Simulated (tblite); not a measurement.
# IPEA1-xTB run of C3H8GeO (SMILES [CH3][GeH]1[CH2][CH]1O)

Aim: the energy change on altering one bond length of C3H8GeO at IPEA1-xTB, from 2 runs. Input form: a Python script.

The results are computed with tblite 0.8.0.

9 further runs of the same task are left out: 2 that didn't finish, 7 set aside as unsound or not needed.

## Step 1: The molecule

The species is C3H8GeO (13 atoms), meant as a singlet with charge 0. SMILES: `[CH3][GeH]1[CH2][CH]1O`. The shape comes from a force field and isn't a relaxed structure. This is one conformer, not always the lowest.

Bond lengths: C1–Ge2 1.884 Å, Ge2–C3 1.952 Å, Ge2–C4 2.034 Å, C3–C4 1.471 Å, C4–O5 1.343 Å, C1–H6 1.103 Å, C1–H7 1.158 Å, C1–H8 1.096 Å, Ge2–H9 1.510 Å, C3–H10 1.135 Å, C3–H11 1.130 Å, C4–H12 1.140 Å, O5–H13 1.026 Å. Some angles: C1–Ge2–C3 114.2°, C1–Ge2–C4 108.8°, C3–Ge2–C4 43.3°, Ge2–C3–C4 71.3°, Ge2–C4–C3 65.4°, Ge2–C4–O5 112.1°, C3–C4–O5 116.6°, C1–Ge2–H9 120.1°, C3–Ge2–H9 123.6°, C4–Ge2–H9 102.5°.

## Step 2: The energy at IPEA1-xTB

File run.py:

```python
"""IPEA1-xTB single point"""
import json
import numpy as np
from tblite.interface import Calculator
from tblite.interface import symbols_to_numbers

geometry = """
C     -1.990300    -0.078500    -0.203400
Ge    -0.256500    -0.715800    -0.574600
C      0.936500    -0.731900     0.970700
C      1.100100     0.547300     0.262200
O      2.202900     0.678600    -0.493400
H     -2.270000    -0.137600     0.861800
H     -2.059400     1.043300    -0.482500
H     -2.739000    -0.583500    -0.824500
H      0.225400    -0.812700    -2.002600
H      1.848400    -1.401100     0.875700
H      0.430200    -0.688100     1.980500
H      0.646500     1.437100     0.811700
H      1.945700     1.408100    -1.166800
"""
lines = [l.split() for l in geometry.strip().splitlines()]
symbols = [l[0] for l in lines]
numbers = np.array(symbols_to_numbers(symbols))
positions = np.array([l[1:4] for l in lines], float) / 0.529177210903

tb = Calculator("IPEA1-xTB", numbers, positions, charge=0, uhf=0)
wfn = tb.singlepoint()

print(f"Energy: {wfn.get('energy') * 2625.4996:.8f} kJ/mol")
eps = np.atleast_2d(wfn.get("orbital-energies")) * 27.211386
occ = np.atleast_2d(wfn.get("orbital-occupations"))
filled = occ.sum(axis=0) if eps.shape[0] == 1 else occ[0]
homo = np.nonzero(filled > 0.5)[0].max()
print(f"HOMO {eps[0, homo]:.4f} eV")
if homo + 1 < eps.shape[1]:
    print(f"LUMO {eps[0, homo + 1]:.4f} eV, gap {eps[0, homo + 1] - eps[0, homo]:.4f} eV")
mu = wfn.get("dipole") * 2.541746
print(f"Dipole moment: {np.linalg.norm(mu):.4f} D, components " + " ".join(f"{c:.4f}" for c in mu))
q = wfn.get("charges")
print("Charges:", " ".join(f"{s}{i + 1}={c:+.4f}" for i, (s, c) in enumerate(zip(symbols, q))))
out = {k: np.asarray(wfn.get(k)).tolist() for k in ("energy", "gradient", "charges", "dipole", "orbital-energies", "orbital-occupations")}
out.update(symbols=symbols, positions=(positions * 0.529177210903).tolist())
json.dump(out, open("results.json", "w"))
```

Launch:

```
$ python run.py
```

The program printed:

```text
------------------------------------------------------------
  cycle        total energy    energy error   density error
------------------------------------------------------------
      1     -18.50340174894  -1.8724542E+01   4.6759002E-01
      2     -18.51956434334  -1.6162594E-02   2.9850403E-01
      3     -18.26506992559   2.5449442E-01   2.2137421E-01
      4     -18.59922416096  -3.3415424E-01   3.2007244E-02
      5     -18.60388529309  -4.6611321E-03   1.3217331E-02
      6     -18.60492690719  -1.0416141E-03   5.5031080E-03
      7     -18.60496050991  -3.3602726E-05   3.0641230E-03
      8     -18.60499091590  -3.0405986E-05   1.2040628E-03
      9     -18.60499763280  -6.7168982E-06   4.3911465E-04
     10     -18.60499806413  -4.3133648E-07   5.5638639E-05
     11     -18.60499807372  -9.5882342E-09   1.8567900E-05
------------------------------------------------------------

 total:                                   0.130 sec
Energy: -48847.41500056 kJ/mol
HOMO -10.0281 eV
LUMO -6.5445 eV, gap 3.4837 eV
Dipole moment: 3.5879 D, components -1.6590 2.8955 1.3179
Charges: C1=-0.0267 Ge2=-0.4469 C3=+0.0054 C4=+0.0566 O5=-0.2843 H6=+0.0715 H7=+0.0635 H8=+0.0681 H9=+0.0557 H10=+0.0726 H11=+0.0751 H12=+0.0617 H13=+0.2278
```

It took 1.5 s on 1 thread of Intel Xeon at 2.50GHz (Skylake/Cascade Lake), shared host; peak memory 0.11 GiB.

## Step 3: The distorted shape at the same level

File calc.py:

```python
import json
import numpy as np
from tblite.interface import Calculator

symbols = ["C", "Ge", "C", "C", "O", "H", "H", "H", "H", "H", "H", "H", "H"]
numbers = np.array([6, 32, 6, 6, 8, 1, 1, 1, 1, 1, 1, 1, 1])
positions = np.array([
    [-1.990300, -0.078500, -0.203400],
    [-0.256500, -0.715800, -0.574600],
    [0.936500, -0.731900, 0.970700],
    [1.100100, 0.547300, 0.262200],
    [2.202900, 0.678600, -0.493400],
    [-2.270000, -0.137600, 0.861800],
    [-2.059400, 1.043300, -0.482500],
    [-3.338026, -0.987545, -1.321435],
    [0.225400, -0.812700, -2.002600],
    [1.848400, -1.401100, 0.875700],
    [0.430200, -0.688100, 1.980500],
    [0.646500, 1.437100, 0.811700],
    [1.945700, 1.408100, -1.166800],
]) / 0.5291772

tb = Calculator("IPEA1-xTB", numbers, positions, charge=0, uhf=0)
res = tb.singlepoint()

print(f"Total energy: {res.get('energy'):.8f} Eh")
eps = np.atleast_2d(res.get("orbital-energies")) * 27.211386
occ = np.atleast_2d(res.get("orbital-occupations"))
filled = occ.sum(axis=0) if eps.shape[0] == 1 else occ[0]
homo = np.nonzero(filled > 0.5)[0].max()
print("  MO   occupation   energy/eV")
for i in range(max(0, homo - 4), min(eps.shape[1], homo + 5)):
    print(f"{i + 1:4d} {filled[i]:10.4f} {eps[0, i]:12.4f}")
mu = res.get("dipole") * 2.541746
print(f"|mu|: {np.linalg.norm(mu):.4f} D, components " + " ".join(f"{c:.4f}" for c in mu))
q = res.get("charges")
print("Charges:", " ".join(f"{s}{i + 1}={c:+.4f}" for i, (s, c) in enumerate(zip(symbols, q))))
out = {k: np.asarray(res.get(k)).tolist() for k in ("energy", "gradient", "charges", "dipole", "orbital-energies", "orbital-occupations")}
out.update(symbols=symbols, positions=(positions * 0.529177210903).tolist())
json.dump(out, open("results.json", "w"))
```

Launch:

```
$ python calc.py
```

The program printed:

```text
------------------------------------------------------------
  cycle        total energy    energy error   density error
------------------------------------------------------------
      1     -18.33740140337  -1.8535175E+01   4.5564828E-01
      2     -18.31608161704   2.1319786E-02   3.1285703E-01
      3     -18.08858560562   2.2749601E-01   2.3684693E-01
      4     -18.44543441357  -3.5684881E-01   5.0493284E-02
      5     -18.45447743327  -9.0430197E-03   2.3569653E-02
      6     -18.45860140263  -4.1239694E-03   6.5144253E-03
      7     -18.45861508031  -1.3677674E-05   3.7326739E-03
      8     -18.45868227274  -6.7192432E-05   1.7203266E-03
      9     -18.45869215988  -9.8871452E-06   6.2638423E-04
     10     -18.45869362802  -1.4681375E-06   1.2472700E-04
     11     -18.45869367430  -4.6274852E-08   3.3138650E-05
     12     -18.45869367808  -3.7852779E-09   7.9573375E-06
------------------------------------------------------------

 total:                                   0.041 sec
Total energy: -18.45869368 Eh
  MO   occupation   energy/eV
  11     2.0000     -13.8599
  12     2.0000     -13.7070
  13     2.0000     -13.3315
  14     2.0000     -12.5045
  15     2.0000     -10.0550
  16     0.0000      -8.4980
  17     0.0000      -6.5398
  18     0.0000      -6.2526
  19     0.0000      -5.7843
|mu|: 4.0595 D, components 0.3410 3.4518 2.1090
Charges: C1=+0.0097 Ge2=-0.4458 C3=+0.0053 C4=+0.0619 O5=-0.2782 H6=+0.0689 H7=+0.0623 H8=+0.0259 H9=+0.0510 H10=+0.0716 H11=+0.0752 H12=+0.0621 H13=+0.2299
```

Wall time 0.74 s (1 thread of Intel Xeon at 2.50GHz (Skylake/Cascade Lake), shared host); peak memory 0.11 GiB.

## Step 4: What came out

At IPEA1-xTB:

```
                                                         quantity         value
                                        first shape: total energy  -18.60500 Eh
                                       first shape: dipole moment        3.59 D
                                         first shape: HOMO energy     -10.03 eV
                                         first shape: LUMO energy      -6.54 eV
                                       first shape: HOMO–LUMO gap       3.48 eV
                            first shape: largest force on an atom    3.982 eV/Å
                                    distorted shape: total energy  -18.45869 Eh
                                   distorted shape: dipole moment        4.06 D
                                     distorted shape: HOMO energy     -10.05 eV
                                     distorted shape: LUMO energy      -8.50 eV
                                   distorted shape: HOMO–LUMO gap       1.56 eV
                        distorted shape: largest force on an atom    3.762 eV/Å
energy change with the C1–H8 bond stretched from 1.096 to 1.973 Å      3.981 eV
```

With the C1–H8 bond stretched from 1.096 to 1.973 Å the energy rises by 3.98 eV (384 kJ/mol). The first shape isn't relaxed at this level, so the change isn't measured from a minimum. The largest force (first shape) is 3.98 eV/Å: the shape isn't a stationary point for this species at this level.
